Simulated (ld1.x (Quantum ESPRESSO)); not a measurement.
**A PAW potential for Fe, from input to tests**

Do these settings give a usable potential? It is generated, then checked for transferability, scattering, ghosts and hardness.

The numbers are computed with ld1.x (Quantum ESPRESSO) 7.5 (PBEsol, scalar-relativistic, spin-unpolarised reference atom).

## Step 1: The atom and the settings

Typed settings, in words:

| Property | Result |
| --- | --- |
| element | iron (Fe, Z = 26) |
| type | PAW |
| frozen core | [Ne] |
| valence charge | 16 |
| reference configuration | 3s2 3p6 3d6 4s1 4p1 |
| partial waves | 3s (bound): rcut 1.25, rcutus 1.35 bohr; 4s (bound): rcut 1.25, rcutus 1.35 bohr; 3p (bound): rcut 1.45, rcutus 1.65 bohr; 4p (bound): rcut 1.45, rcutus 1.65 bohr; 3d (bound): rcut 1.15, rcutus 1.55 bohr; 3d channel at -0.2 Ry: rcut 1.15, rcutus 1.55 bohr |
| local potential | all-electron potential smoothed inside 1.10 bohr (lloc = -1) |
| core correction | Bessel-smoothed model core, default radius (core density twice the valence density) |
| augmentation charge | BESSEL, radius 1.15 bohr |

The nodes and maxima of the atom's own shells, from an earlier all-electron run, set the scale for the radii.

All-electron outer shells of the reference configuration (PBEsol, scalar-relativistic, ld1.x):

| shell | level (eV) | outermost node (bohr) | outermost maximum (bohr) |
| --- | --- | --- | --- |
| 2s | -820.48 | 0.08 | 0.22 |
| 2p | -699.64 | – | 0.18 |
| 3s | -95.50 | 0.33 | 0.70 |
| 3p | -61.66 | 0.30 | 0.72 |
| 3d | -9.20 | – | 0.71 |
| 4s | -6.37 | 1.00 | 2.38 |
| 4p | -2.12 | 1.10 | 3.17 |

## Step 2: Generating the potential

Contents of Fe.in:

```
 &input
   title='Fe', zed=26., rel=1, dft='PBESOL', iswitch=3,
   config='[Ar] 3d6 4s1 4p1',
   nld=3, rlderiv=1.80, eminld=-9.0, emaxld=5.0, deld=0.04
 /
 &inputp
   pseudotype=3, lpaw=.true., tm=.true., lloc=-1, rcloc=1.10,
   nlcc=.true., new_core_ps=.true.,
   which_augfun='BESSEL', rmatch_augfun=1.15,
   file_pseudopw='Fe.UPF', file_wfcaegen='ae.wfc', file_wfcncgen='nc.wfc', file_beta='beta', file_chi='chi', file_wfcusgen='us.wfc'
 /
6
3S  1  0   2.00   0.00  1.25  1.35  0.0
4S  2  0   1.00   0.00  1.25  1.35  0.0
3P  2  1   6.00   0.00  1.45  1.65  0.0
4P  3  1   1.00   0.00  1.45  1.65  0.0
3D  3  2   6.00   0.00  1.15  1.55  0.0
3D  3  2   0.00  -0.20  1.15  1.55  0.0
 &test
   configts(1)='3s2 3p6 3d6 4s1 4p1'
 /
```

Run with:

```
$ ld1.x < Fe.in > Fe.out
```

Output in Fe.out (without the banner and most projector matrices):

```text
     Program LD1 v.7.5
     --------------------------- All-electron run ----------------------------

     Fe
     scalar relativistic calculation

     atomic number is 26.00
     dft =PBESOL   lsd =0 sic =0 latt =0  beta=0.20 tr2=1.0E-14
     Exchange-correlation= PBESOL
                           (   1   4  10   8   0   0   0)
     mesh =1191 r(mesh) = 101.18024 a.u. xmin = -7.00 dx = 0.01250
     1 Ry =  13.60569312 eV, c = 137.03599908

     n l     nl                  e(Ry)          e(Ha)          e(eV)
     1 0     1S 1( 2.00)      -514.0077      -257.0038     -6993.4307
     2 0     2S 1( 2.00)       -60.3044       -30.1522      -820.4826
     2 1     2P 1( 6.00)       -51.4227       -25.7114      -699.6416
     3 0     3S 1( 2.00)        -7.0191        -3.5096       -95.5000
     3 1     3P 1( 6.00)        -4.5321        -2.2660       -61.6623
     3 2     3D 1( 6.00)        -0.6764        -0.3382        -9.2032
     4 0     4S 1( 1.00)        -0.4683        -0.2341        -6.3714
     4 1     4P 1( 1.00)        -0.1557        -0.0779        -2.1190

     final scf error:  7.0E-15 reached in  32 iterations

     Etot =   -2542.222653 Ry,   -1271.111327 Ha,  -34588.701273 eV

     Ekin =    2572.332355 Ry,    1286.166177 Ha,   34998.364631 eV
     Encl =   -6078.738546 Ry,   -3039.369273 Ha,  -82705.451239 eV
     Eh   =    1072.741151 Ry,     536.370575 Ha,   14595.386898 eV
     Exc  =    -108.557613 Ry,     -54.278806 Ha,   -1477.001564 eV

     normalization and overlap integrals

     s(1S/1S) =  1.000000  <r> =   0.0585  <r2> =    0.0046  r(max) =   0.0385
     s(2S/2S) =  1.000000  <r> =   0.2672  <r2> =    0.0843  r(max) =   0.2213
     s(2P/2P) =  1.000000  <r> =   0.2357  <r2> =    0.0683  r(max) =   0.1790
     s(3S/3S) =  1.000000  <r> =   0.8115  <r2> =    0.7606  r(max) =   0.6990
     s(3P/3P) =  1.000000  <r> =   0.8583  <r2> =    0.8697  r(max) =   0.7167
     s(3D/3D) =  1.000000  <r> =   1.1262  <r2> =    1.7024  r(max) =   0.7078
     s(4S/4S) =  1.000000  <r> =   2.9040  <r2> =    9.7880  r(max) =   2.3795
     s(4P/4P) =  1.000000  <r> =   4.1173  <r2> =   20.2082  r(max) =   3.1721

     ------------------------ End of All-electron run ------------------------

     --------------------- Generating PAW atomic setup --------------------

      Generating local potential from pseudized AE potential:
      Matching radius rcloc =   1.1000

      Local pseudo, rcloc= 1.096 Estimated cut-off energy=    20.54 Ry

      Computing core charge for nlcc:

       r > 0.39 : true rho core
      Core charge pseudized with two Bessel functions
      Integrated core pseudo-charge :   7.05
      Wfc-us  3S rcutus= 1.339  Estimated cut-off energy=    30.16 Ry
      Wfc-us  4S rcutus= 1.339  Estimated cut-off energy=    61.55 Ry
      Wfc-us  3P rcutus= 1.635  Estimated cut-off energy=    32.21 Ry
      Wfc-us  4P rcutus= 1.635  Estimated cut-off energy=    61.17 Ry
      Wfc-us  3D rcutus= 1.556  Estimated cut-off energy=    48.01 Ry
      Wfc-us  3D rcutus= 1.556  Estimated cut-off energy=    52.72 Ry

     Required augmentation: BESSEL   radius:    1.150000
     Suggested rho cutoff for augmentation:  74.75 Ry

     Estimated PAW energy = -325.897407 Ryd

     The PAW screened D coefficients
     8.05913     4.24103     0.00000     0.00000     0.00000     0.00000
     4.24103     1.70793     0.00000     0.00000     0.00000     0.00000
     0.00000     0.00000    -2.56971     0.77620     0.00000     0.00000
     0.00000     0.00000     0.77620     0.20872     0.00000     0.00000
     0.00000     0.00000     0.00000     0.00000    -1.17733    -0.63885
     0.00000     0.00000     0.00000     0.00000    -0.63885    -0.34114

     The PAW descreened D coefficients (US)
     4.24390     0.89844     0.00000     0.00000     0.00000     0.00000
     0.89844    -0.08279     0.00000     0.00000     0.00000     0.00000
     0.00000     0.00000     7.19273    -1.36193     0.00000     0.00000
     0.00000     0.00000    -1.36193    -2.17157     0.00000     0.00000
     0.00000     0.00000     0.00000     0.00000     6.70784     4.10100
     0.00000     0.00000     0.00000     0.00000     4.10100     2.50769

     ------------------- End of pseudopotential generation -------------------

     [... the all-electron block is printed once more ...]


     Computing logarithmic derivative in   1.79620
     Computing logarithmic derivative in   1.79620
     Computing the partial wave expansion
     R is outside the sphere for l=    0 j= 0.00
     R is outside the sphere for l=    0 j= 0.00
     R is outside the sphere for l=    1 j= 0.00
     R is outside the sphere for l=    1 j= 0.00
     R is outside the sphere for l=    2 j= 0.00
     R is outside the sphere for l=    2 j= 0.00

     ---------------------- Testing the pseudopotential ----------------------

     Fe
     scalar relativistic calculation

     atomic number is 26.00   valence charge is 16.00
     dft = SLA  PW   PSX  PSC   lsd =0 sic =0 latt =0  beta=0.20 tr2=1.0E-14
     mesh =1191 r(mesh) = 101.18024 xmin = -7.00 dx = 0.01250

     n l     nl             e AE (Ry)        e PS (Ry)    De AE-PS (Ry)
     1 0     3S   1( 2.00)       -7.01912       -7.01910       -0.00002
     2 1     3P   1( 6.00)       -4.53209       -4.53206       -0.00003
     3 2     3D   1( 6.00)       -0.67642       -0.67640       -0.00002
     2 0     4S   1( 1.00)       -0.46829       -0.46828       -0.00001
     3 1     4P   1( 1.00)       -0.15574       -0.15574       -0.00000

     eps = 1.2E-15  iter =  7

     Etot =   -2542.222653 Ry,   -1271.111327 Ha,  -34588.701273 eV
     Etotps =  -325.897276 Ry,    -162.948638 Ha,   -4434.058325 eV

     Ekin =     280.011008 Ry,     140.005504 Ha,    3809.743846 eV
     Encl =    -706.208066 Ry,    -353.104033 Ha,   -9608.450220 eV
     Ehrt =     208.857440 Ry,     104.428720 Ha,    2841.650237 eV
     Ecxc =    -108.557659 Ry,     -54.278829 Ha,   -1477.002188 eV
     (Ecc =     -34.942120 Ry,     -17.471060 Ha,    -475.411760 eV)

     ---------------------- End of pseudopotential test ----------------------
```

It took 2.1 s on 1 thread of Neoverse-V1, shared host. This counts the later configuration tests of the new file too.

All-electron and pseudo partial waves u(r) = r·R(r), from the program's wave files:

```tsv
r (bohr)	4p AE	4p PS	4s AE	4s PS
0.082	-0.0856	0.0215	0.0177	-0.1619
0.165	-0.1070	0.0833	0.1679	-0.3101
0.248	-0.0446	0.1752	0.1174	-0.4290
0.330	0.0412	0.2807	-0.0197	-0.5080
0.413	0.1165	0.3853	-0.1539	-0.5445
0.495	0.1658	0.4701	-0.2429	-0.5381
0.578	0.1888	0.5243	-0.2810	-0.4938
0.660	0.1886	0.5389	-0.2739	-0.4209
0.742	0.1710	0.5136	-0.2336	-0.3289
0.825	0.1407	0.4518	-0.1704	-0.2264
0.908	0.1023	0.3631	-0.0942	-0.1227
0.990	0.0596	0.2606	-0.0131	-0.0249
1.072	0.0147	0.1552	0.0687	0.0654
1.155	-0.0312	0.0556	0.1489	0.1487
1.238	-0.0764	-0.0304	0.2242	0.2243
1.320	-0.1194	-0.0996	0.2925	0.2925
1.402	-0.1604	-0.1542	0.3541	0.3541
1.485	-0.1995	-0.1985	0.4094	0.4094
1.568	-0.2360	-0.2359	0.4576	0.4576
1.650	-0.2693	-0.2693	0.4986	0.4986
1.733	-0.3005	-0.3005	0.5338	0.5338
1.815	-0.3287	-0.3287	0.5627	0.5627
1.898	-0.3547	-0.3547	0.5865	0.5865
1.980	-0.3781	-0.3781	0.6051	0.6051
2.062	-0.3991	-0.3991	0.6193	0.6193
2.145	-0.4183	-0.4183	0.6296	0.6296
```

## Step 3: Testing the new file in other configurations

Contents of Fe.test.in:

```
 &input
   title='Fe', zed=26., rel=1, dft='PBESOL', iswitch=2,
   config='[Ar] 3d6 4s1 4p1'
 /
 &test
   file_pseudo='Fe.UPF', nconf=8,
   configts(1)='3s2 3p6 3d6 4s1 4p1',
   configts(2)='3s2 3p6 3d6 4s2 4p0',
   configts(3)='3s2 3p6 3d6 4s1 4p0',
   configts(4)='3s2 3p6 3d6 4s0 4p0',
   configts(5)='3s2 3p6 3d5 4s2 4p1',
   configts(6)='3s2 3p6 3d5 4s2 4p0',
   configts(7)='3s2 3p6 3d6.5 4s1.5 4p0',
   configts(8)='3s2 3p5 3d6 4s2 4p0'
 /
```

Run with:

```
$ ld1.x < Fe.test.in > Fe.test.out
```

Fe.test.out, the pseudopotential blocks:

```text
     ---------------------- Testing the pseudopotential ----------------------

     Fe
     scalar relativistic calculation

     atomic number is 26.00   valence charge is 16.00
     dft =SLA  PW   PSX  PSC   lsd =0 sic =0 latt =0  beta=0.20 tr2=1.0E-14
     mesh =1191 r(mesh) = 101.18024 xmin = -7.00 dx = 0.01250

     n l     nl             e AE (Ry)        e PS (Ry)    De AE-PS (Ry)
     1 0     3S   1( 2.00)       -7.01912       -7.01910       -0.00002
     2 1     3P   1( 6.00)       -4.53209       -4.53206       -0.00003
     3 2     3D   1( 6.00)       -0.67642       -0.67640       -0.00002
     2 0     4S   1( 1.00)       -0.46829       -0.46828       -0.00001
     3 1     4P   1( 1.00)       -0.15574       -0.15574       -0.00000

     eps = 1.0E-15  iter =  7

     Etot =   -2542.222653 Ry,   -1271.111327 Ha,  -34588.701273 eV
     Etotps =  -325.897276 Ry,    -162.948638 Ha,   -4434.058326 eV

     Ekin =     280.011006 Ry,     140.005503 Ha,    3809.743820 eV
     Encl =    -706.208064 Ry,    -353.104032 Ha,   -9608.450195 eV
     Ehrt =     208.857440 Ry,     104.428720 Ha,    2841.650237 eV
     Ecxc =    -108.557658 Ry,     -54.278829 Ha,   -1477.002188 eV
     (Ecc =     -34.942120 Ry,     -17.471060 Ha,    -475.411760 eV)

     ---------------------- End of pseudopotential test ----------------------

     ---------------------- Testing the pseudopotential ----------------------

     Fe
     [...]
     n l     nl             e AE (Ry)        e PS (Ry)    De AE-PS (Ry)
     1 0     3S   1( 2.00)       -6.89168       -6.89578        0.00409
     2 1     3P   1( 6.00)       -4.40434       -4.40803        0.00369
     3 2     3D   1( 6.00)       -0.55338       -0.55611        0.00273
     2 0     4S   1( 2.00)       -0.39031       -0.38982       -0.00049
     3 1     4P   1( 0.00)       -0.09549       -0.09571        0.00022

     eps = 9.1E-15  iter = 14

     Etot =   -2542.526533 Ry,   -1271.263267 Ha,  -34592.835771 eV
     Etotps =  -326.200863 Ry,    -163.100431 Ha,   -4438.188833 eV
     dEtot_ae =      -0.303880 Ry
     dEtot_ps =      -0.303587 Ry,   Delta E=      -0.000293 Ry

     [...]
     ---------------------- End of pseudopotential test ----------------------

     ---------------------- Testing the pseudopotential ----------------------

     Fe
     [...]
     n l     nl             e AE (Ry)        e PS (Ry)    De AE-PS (Ry)
     1 0     3S   1( 2.00)       -7.51873       -7.51903        0.00030
     2 1     3P   1( 6.00)       -5.03237       -5.03263        0.00026
     3 2     3D   1( 6.00)       -1.17477       -1.17495        0.00018
     2 0     4S   1( 1.00)       -0.90596       -0.90592       -0.00004
     3 1     4P   1( 0.00)       -0.53612       -0.53624        0.00012

     eps = 2.6E-15  iter = 11

     Etot =   -2541.883795 Ry,   -1270.941898 Ha,  -34584.090870 eV
     Etotps =  -325.558387 Ry,    -162.779193 Ha,   -4429.447501 eV
     dEtot_ae =       0.338858 Ry
     dEtot_ps =       0.338889 Ry,   Delta E=      -0.000031 Ry

     [...]
     ---------------------- End of pseudopotential test ----------------------

     ---------------------- Testing the pseudopotential ----------------------

     Fe
     [...]
     n l     nl             e AE (Ry)        e PS (Ry)    De AE-PS (Ry)
     1 0     3S   1( 2.00)       -8.24446       -8.23886       -0.00560  !
     2 1     3P   1( 6.00)       -5.75858       -5.75314       -0.00544  !
     3 2     3D   1( 6.00)       -1.88776       -1.88375       -0.00401
     2 0     4S   1( 0.00)       -1.46946       -1.47070        0.00123
     3 1     4P   1( 0.00)       -1.03466       -1.03749        0.00283

     eps = 8.2E-15  iter = 16

     Etot =   -2540.699320 Ry,   -1270.349660 Ha,  -34567.975261 eV
     Etotps =  -324.373293 Ry,    -162.186646 Ha,   -4413.323478 eV
     dEtot_ae =       1.523334 Ry
     dEtot_ps =       1.523983 Ry,   Delta E=      -0.000649 Ry

     [...]
     ---------------------- End of pseudopotential test ----------------------

     ---------------------- Testing the pseudopotential ----------------------

     Fe
     [...]
     n l     nl             e AE (Ry)        e PS (Ry)    De AE-PS (Ry)
     1 0     3S   1( 2.00)       -7.44994       -7.48064        0.03071  !
     2 1     3P   1( 6.00)       -4.94801       -4.97317        0.02515  !
     3 2     3D   1( 5.00)       -1.03734       -1.06153        0.02419  !
     2 0     4S   1( 2.00)       -0.55110       -0.54603       -0.00508  !
     3 1     4P   1( 1.00)       -0.19264       -0.19395        0.00131

     eps = 5.8E-15  iter = 21

     Etot =   -2541.881497 Ry,   -1270.940748 Ha,  -34584.059598 eV
     Etotps =  -325.544009 Ry,    -162.772004 Ha,   -4429.251881 eV
     dEtot_ae =       0.341157 Ry
     dEtot_ps =       0.353267 Ry,   Delta E=      -0.012110 Ry

     [...]
     ---------------------- End of pseudopotential test ----------------------

     ---------------------- Testing the pseudopotential ----------------------

     Fe
     [...]
     n l     nl             e AE (Ry)        e PS (Ry)    De AE-PS (Ry)
     1 0     3S   1( 2.00)       -7.99928       -8.04114        0.04186  !
     2 1     3P   1( 6.00)       -5.49753       -5.53304        0.03551  !
     3 2     3D   1( 5.00)       -1.58458       -1.61830        0.03371  !
     2 0     4S   1( 2.00)       -1.03486       -1.03254       -0.00232
     3 1     4P   1( 0.00)       -0.62423       -0.62985        0.00562  !

     eps = 6.1E-15  iter = 22

     Etot =   -2541.480352 Ry,   -1270.740176 Ha,  -34578.601748 eV
     Etotps =  -325.139724 Ry,    -162.569862 Ha,   -4423.751309 eV
     dEtot_ae =       0.742301 Ry
     dEtot_ps =       0.757552 Ry,   Delta E=      -0.015250 Ry

     [...]
     ---------------------- End of pseudopotential test ----------------------

     ---------------------- Testing the pseudopotential ----------------------

     Fe
     [...]
     n l     nl             e AE (Ry)        e PS (Ry)    De AE-PS (Ry)
     1 0     3S   1( 2.00)       -6.71045       -6.70694       -0.00351
     2 1     3P   1( 6.00)       -4.22872       -4.22531       -0.00342
     3 2     3D   1( 6.50)       -0.40466       -0.40257       -0.00209
     2 0     4S   1( 1.50)       -0.34942       -0.35019        0.00077
     3 1     4P   1( 0.00)       -0.07665       -0.07705        0.00040

     eps = 9.7E-15  iter = 16

     Etot =   -2542.580272 Ry,   -1271.290136 Ha,  -34593.566918 eV
     Etotps =  -326.254447 Ry,    -163.127223 Ha,   -4438.917880 eV
     dEtot_ae =      -0.357618 Ry
     dEtot_ps =      -0.357171 Ry,   Delta E=      -0.000448 Ry

     [...]
     ---------------------- End of pseudopotential test ----------------------

     ---------------------- Testing the pseudopotential ----------------------

     Fe
     [...]
     n l     nl             e AE (Ry)        e PS (Ry)    De AE-PS (Ry)
     1 0     3S   1( 2.00)       -8.07725       -8.11347        0.03621  !
     2 1     3P   1( 5.00)       -5.57404       -5.60401        0.02997  !
     3 2     3D   1( 6.00)       -1.64488       -1.67371        0.02883  !
     2 0     4S   1( 2.00)       -1.04346       -1.04119       -0.00228
     3 1     4P   1( 0.00)       -0.62811       -0.63554        0.00743  !

     eps = 8.4E-15  iter = 14

     Etot =   -2537.560710 Ry,   -1268.780355 Ha,  -34525.272295 eV
     Etotps =  -321.217121 Ry,    -160.608561 Ha,   -4370.381578 eV
     dEtot_ae =       4.661944 Ry
     dEtot_ps =       4.680155 Ry,   Delta E=      -0.018211 Ry

     [...]
     ---------------------- End of pseudopotential test ----------------------
```

The tests as a table, with energies relative to 3s2 3p6 3d6 4s1 4p1.

| valence configuration | charge | ΔE all-electron (eV) | error AE − PS (meV) |
| --- | --- | --- | --- |
| 3s2 3p6 3d6 4s2 4p0 | 0 | -4.134 | -4.0 |
| 3s2 3p6 3d6 4s1 4p0 | +1 | 4.610 | -0.4 |
| 3s2 3p6 3d6 4s0 4p0 | +2 | 20.726 | -8.8 |
| 3s2 3p6 3d5 4s2 4p1 | 0 | 4.642 | -165 |
| 3s2 3p6 3d5 4s2 4p0 | +1 | 10.100 | -207 |
| 3s2 3p6 3d6.5 4s1.5 4p0 | 0 | -4.866 | -6.1 |
| 3s2 3p5 3d6 4s2 4p0 | +1 | 63.429 | -248 |

## Step 4: Logarithmic derivatives

Taken from the files of the generation run. The phase is arctan(r·u′/u) with u = r·R, unwrapped, with energies in Ry. A pole is an energy at which the radial function vanishes at the test radius. The pseudo phase is shifted by a multiple of π to meet the all-electron one at the reference energy. Levels narrower than the energy grid can be missing from the poles. Left out: p, where the overlap operator is not positive , so their phases aren't trusted. The last column is the largest difference on the grid between −1 and +1 Ry.

| channel | radius (bohr) | reference (Ry) | poles AE | poles PS | window around the reference with phases within 0.05 rad (Ry) | largest difference near zero (rad) |
| --- | --- | --- | --- | --- | --- | --- |
| s | 1.80 | -0.47 | -6.85 | -6.85 | the whole range | 0.000 |
| d | 1.80 | -0.68 | -0.03 | -0.03 | the whole range | 0.000 |

Phases (rad) along the scan:

```tsv
E (Ry)	s AE	s PS	d AE	d PS
-9.00	1.337	1.337	1.385	1.385
-8.52	1.317	1.317	1.380	1.380
-8.04	1.281	1.281	1.374	1.374
-7.56	1.173	1.173	1.368	1.368
-7.08	-1.098	-1.098	1.361	1.361
-6.60	-1.673	-1.673	1.353	1.353
-6.12	-1.742	-1.742	1.344	1.344
-5.64	-1.775	-1.775	1.334	1.334
-5.16	-1.799	-1.799	1.323	1.323
-4.68	-1.821	-1.821	1.309	1.309
-4.20	-1.843	-1.843	1.292	1.292
-3.72	-1.867	-1.867	1.271	1.271
-3.24	-1.895	-1.895	1.244	1.244
-2.76	-1.928	-1.928	1.206	1.206
-2.28	-1.968	-1.968	1.147	1.147
-1.80	-2.021	-2.021	1.037	1.037
-1.32	-2.091	-2.091	0.742	0.742
-0.84	-2.192	-2.192	-0.493	-0.493
-0.36	-2.342	-2.342	-1.394	-1.394
0.12	-2.580	-2.580	-1.620	-1.620
0.60	-2.952	-2.951	-1.728	-1.728
1.08	-3.425	-3.425	-1.804	-1.804
1.56	-3.837	-3.836	-1.874	-1.874
2.04	-4.110	-4.109	-1.952	-1.952
2.52	-4.281	-4.280	-2.051	-2.051
3.00	-4.393	-4.392	-2.194	-2.193
3.48	-4.471	-4.470	-2.423	-2.420
3.96	-4.529	-4.527	-2.809	-2.798
4.44	-4.573	-4.571	-3.354	-3.334
4.92	-4.608	-4.606	-3.834	-3.813
```

## Step 5: Cutoff and ghost test in a Bessel basis

A separate test, outside the generator: the pseudo-atom's Hamiltonian at the reference potential is diagonalised in spherical Bessel functions j_l(qr) that vanish at 20 bohr, with q² up to the cutoff.

No cutoffs are read. The overlap operator is not positive in p (lowest eigenvalue -3.289), so the test is not defined there. The ghost test is not conclusive.

## Step 6: Outcome

| quantity | value |
| --- | --- |
| cutoffs | not determined |
| bound ghosts | not determined |
| largest test error (AE − PS) | -248 meV, for 3s2 3p5 3d6 4s2 4p0 |
| largest phase difference near zero energy, channels read | 0.000 rad |
| lowest eigenvalue of the overlap (Bessel basis) | -3.289 (p) |

In words: The overlap operator is not positive definite in p, so a plane-wave run would break down once the basis is large enough. The worst unpolarised test, 3s2 3p5 3d6 4s2 4p0, is off by 248 meV on 63.4 eV; by total energies transferability rates as poor. That test lies far up in energy; among those under 40 eV, nearer to bonding, the largest error is 207 meV. No cutoffs are read. Ghosts could not be judged. Near zero energy the phases of the channels with partial waves that could be evaluated agree within 0.001 rad.
